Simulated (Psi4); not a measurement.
# TPSS/def2-SVP (core potential) run of SnGeH6 (SMILES [GeH3][SnH3])

What is the energy change on altering one bond length of SnGeH6 at TPSS/def2-SVP (core potential)? 

Program for the calculation: Psi4 1.11.

## Step 1: The molecule

SnGeH6: 8 atoms, total charge 0, spin state singlet. SMILES: `[GeH3][SnH3]`. The shape is that of a PBE0-D4/def2-TZVP optimisation.

Bond lengths: Ge1–Sn2 2.595 Å, Ge1–H3 1.538 Å, Ge1–H4 1.538 Å, Ge1–H5 1.538 Å, Sn2–H6 1.707 Å, Sn2–H7 1.707 Å, Sn2–H8 1.707 Å. Some angles: Ge1–Sn2–H6 110.4°, Ge1–Sn2–H7 110.5°, Ge1–Sn2–H8 110.4°, Sn2–Ge1–H3 110.4°, Sn2–Ge1–H4 110.4°, Sn2–Ge1–H5 110.4°, H6–Sn2–H7 108.5°, H6–Sn2–H8 108.5°, H7–Sn2–H8 108.5°, H3–Ge1–H4 108.5°.

## Step 2: Energy and gradient at TPSS/def2-SVP (core potential)

geh6sn.in

```
memory 2.2 GB

molecule {
  0 1
  Ge
  Sn 1 r2
  H 1 r3 2 a3
  H 1 r4 3 a4 2 d4
  H 1 r5 4 a5 3 d5
  H 2 r6 1 a6 4 d6
  H 2 r7 6 a7 1 d7
  H 2 r8 7 a8 6 d8

  r2 = 2.595044
  r3 = 1.537592
  a3 = 110.42485
  r4 = 1.537559
  a4 = 108.49291
  d4 = 121.16591
  r5 = 1.537587
  a5 = 108.49129
  d5 = -117.67577
  r6 = 1.707334
  a6 = 110.40578
  d6 = -60.94657
  r7 = 1.707334
  a7 = 108.48995
  d7 = -121.17789
  r8 = 1.707328
  a8 = 108.48876
  d8 = 117.66768
  units angstrom
  symmetry c1
  no_reorient
  no_com
}

set {
  basis def2-SVP
  puream true
  e_convergence 1e-09
  d_convergence 1e-08
  scf_type pk
  dft_radial_points 99
  dft_spherical_points 590
}

e_tot, wfn = gradient('tpss', return_wfn=True)
oeprop(wfn, 'MULLIKEN_CHARGES', 'MAYER_INDICES', 'DIPOLE')
print_variables()
```

On the command line:

```sh
$ psi4 -n 1 geh6sn.in geh6sn.out
```

geh6sn.out (excerpt; [...] marks lines left out):

```text
[...]
    !!!  WARNING: ECP capability is in beta. Please check occupations closely.  !!!
[...]
  Running in c1 symmetry.
[...]
  Nuclear repulsion =  223.743507554451014
[...]
  Multiplicity = 1
[...]
  Nalpha       = 30
  Nbeta        = 30
[...]
    Number of basis functions: 88
[...]
   @RKS iter   1: -2292.84682441477844   -2.51968e+00   2.86317e-02 DIIS/ADIIS
[...]
   @RKS iter  12: -2294.51839431944563   -5.00222e-12   5.82866e-09 DIIS
[...]
    Orbital Energies [Eh]
    ---------------------
    Doubly Occupied:
       1A   -397.676319     2A    -49.280585     3A    -43.831079
       4A    -43.830541     5A    -43.830541     6A     -6.031337
       7A     -4.927006     8A     -4.221472     9A     -4.220259
      10A     -4.220259    11A     -3.298873    12A     -3.297898
      13A     -3.297897    14A     -1.095806    15A     -1.095806
      16A     -1.095434    17A     -1.093610    18A     -1.093610
      19A     -0.942779    20A     -0.942779    21A     -0.941482
      22A     -0.938880    23A     -0.938879    24A     -0.523903
      25A     -0.459723    26A     -0.321379    27A     -0.321373
      28A     -0.293940    29A     -0.293928    30A     -0.257547
[...]
  @RKS Final Energy: -2294.51839431944563
   => Energetics <=
    Nuclear Repulsion Energy =            223.7435075544510141
    One-Electron Energy =               -3720.0634355597208014
    Two-Electron Energy =                1300.9580503764575496
    DFT Exchange-Correlation Energy =     -99.1565166906332678
    Empirical Dispersion Energy =           0.0000000000000000
    VV10 Nonlocal Energy =                  0.0000000000000000
    Total Energy =                      -2294.5183943194456333
[...]
  -Total Gradient:
     Atom            X                  Y                   Z
    ------   -----------------  -----------------  -----------------
       1       -0.000022252965     0.000004632654     0.000211677874
       2        0.000012603641    -0.000007125718     0.000974263315
       3       -0.000005357423    -0.001671273035     0.001109730648
       4        0.001458916337     0.000833458930     0.001109983681
       5       -0.001444493014     0.000841271719     0.001114953592
       6        0.002872432186    -0.001712516455    -0.001516832750
       7        0.000049209714     0.003340694459    -0.001500361306
       8       -0.002921065958    -0.001628398440    -0.001503693799
[...]
 Multipole Moments:
 ------------------------------------------------------------------------------------
     Multipole            Electronic (a.u.)      Nuclear  (a.u.)        Total (a.u.)
 ------------------------------------------------------------------------------------
 L = 1.  Multiply by 2.5417464519 to convert [e a0] to [Debye]
 Dipole X            :          0.0007975           -0.0006615            0.0001360
 Dipole Y            :         -0.0017529            0.0014812           -0.0002718
 Dipole Z            :         58.0904465          -58.1299800           -0.0395335
 Magnitude           :                                                    0.0395347
[...]
  Mulliken Charges: (a.u.)
   Center  Symbol    Alpha    Beta     Spin     Total
       1    GE    15.93182 15.93182  0.00000  0.13635
       2    SN    10.85689 10.85689  0.00000  0.28622
       3     H     0.52737  0.52737  0.00000 -0.05474
       4     H     0.52737  0.52737  0.00000 -0.05473
       5     H     0.52738  0.52738  0.00000 -0.05475
       6     H     0.54307  0.54307  0.00000 -0.08614
       7     H     0.54305  0.54305  0.00000 -0.08610
       8     H     0.54305  0.54305  0.00000 -0.08611
   Total alpha = 30.00000, Total beta = 30.00000, Total charge = -0.00000
[...]
```

Run time: 28 s. Hardware: 1 thread of AMD EPYC 9R45 (Zen 5), shared host; peak memory 1.4 GiB.

## Step 3: The distorted shape: a single-point energy at TPSS/def2-SVP (core potential)

run.py

```python
import psi4

psi4.set_memory(2200000000)
psi4.set_num_threads(1)
psi4.core.set_output_file('psi4.out', False)

mol = psi4.geometry("""
0 1
Ge
Sn 1 2.595044
H 1 1.537592 2 110.42485
H 1 1.537559 3 108.49291 2 121.16591
H 1 1.9989 4 108.49129 3 -117.67577
H 2 1.707334 1 110.40578 4 -60.94657
H 2 1.707334 6 108.48995 1 -121.17789
H 2 1.707328 7 108.48876 6 117.66768
units angstrom
symmetry c1
""")

psi4.set_options({
    'basis': 'def2-SVP',
    'puream': True,
    'e_convergence': 1e-09,
    'd_convergence': 1e-08,
    'scf_type': 'pk',
    'dft_radial_points': 99,
    'dft_spherical_points': 590,
})

e, wfn = psi4.energy('tpss', molecule=mol, return_wfn=True)
psi4.oeprop(wfn, 'LOWDIN_CHARGES', 'MULLIKEN_CHARGES', 'QUADRUPOLE')
print('E =', round(e, 9))
```

On the command line:

```sh
$ python run.py
```

psi4.out (excerpt; [...] marks lines left out):

```text
[...]
  Running in c1 symmetry.
[...]
  Nuclear repulsion =  220.817838653096601
[...]
  Multiplicity = 1
[...]
  Nalpha       = 30
  Nbeta        = 30
[...]
    Number of basis functions: 88
[...]
   @RKS iter   1: -2292.68920310768408   -2.51228e+00   2.88270e-02 ADIIS/DIIS
[...]
   @RKS iter  13: -2294.48388515848137    1.81899e-12   3.45554e-09 DIIS
[...]
  @RKS Final Energy: -2294.48388515848137
   => Energetics <=
    Nuclear Repulsion Energy =            220.8178386530966009
    One-Electron Energy =               -3713.8093430422604797
    Two-Electron Energy =                1297.5868406462855091
    DFT Exchange-Correlation Energy =     -99.0792214156030582
    Empirical Dispersion Energy =           0.0000000000000000
    VV10 Nonlocal Energy =                  0.0000000000000000
    Total Energy =                      -2294.4838851584813710
[...]
 Multipole Moments:
 ------------------------------------------------------------------------------------
     Multipole            Electronic (a.u.)      Nuclear  (a.u.)        Total (a.u.)
 ------------------------------------------------------------------------------------
 L = 1.  Multiply by 2.5417464519 to convert [e a0] to [Debye]
 Dipole X            :         -0.7278252            0.4927829           -0.2350423
 Dipole Y            :          0.4189261           -0.2833376            0.1355885
 Dipole Z            :         58.4815978          -58.3422734            0.1393244
 Magnitude           :                                                    0.3050253
 L = 2.  Multiply by 1.3450342976 to convert [e a0^2] to [Debye ang]
 Quadrupole XX       :        -64.4943938           28.6632152          -35.8311786
 Quadrupole XY       :          2.4968153           -2.2124515            0.2843638
[...]
  Mulliken Charges: (a.u.)
   Center  Symbol    Alpha    Beta     Spin     Total
       1    GE    15.93877 15.93877  0.00000  0.12246
       2    SN    10.85047 10.85047  0.00000  0.29906
       3     H     0.52399  0.52399  0.00000 -0.04798
       4     H     0.52398  0.52398  0.00000 -0.04796
       5     H     0.53897  0.53897  0.00000 -0.07795
       6     H     0.54197  0.54197  0.00000 -0.08394
       7     H     0.54094  0.54094  0.00000 -0.08188
       8     H     0.54091  0.54091  0.00000 -0.08181
   Total alpha = 30.00000, Total beta = 30.00000, Total charge =  0.00000
[...]
```

Standard output:

```text
E = -2294.483885158
```

Run time: 24 s. Hardware: 1 thread of AMD EPYC 9R45 (Zen 5), shared host; peak memory 1.4 GiB.

## Step 4: What came out

Level: TPSS/def2-SVP (core potential).

| quantity | value |
| --- | --- |
| first shape: total energy | -2294.51839 Eh |
| first shape: dipole moment | 0.10 D |
| first shape: HOMO energy | -7.01 eV |
| first shape: LUMO energy | -0.56 eV |
| first shape: HOMO–LUMO gap | 6.45 eV |
| first shape: largest force on an atom | 0.189 eV/Å |
| distorted shape: total energy | -2294.48389 Eh |
| distorted shape: dipole moment | 0.78 D |
| distorted shape: HOMO energy | -7.02 eV |
| distorted shape: LUMO energy | -1.68 eV |
| distorted shape: HOMO–LUMO gap | 5.34 eV |
| energy change with the Ge1–H5 bond stretched from 1.538 to 1.999 Å | 0.939 eV |

What this shows: With the Ge1–H5 bond stretched from 1.538 to 1.999 Å the energy rises by 0.94 eV (90.6 kJ/mol). The first shape isn't relaxed at this level, so the change isn't measured from a minimum. Mulliken charges (first shape) run from -0.09 on H6 to +0.29 on Sn2.
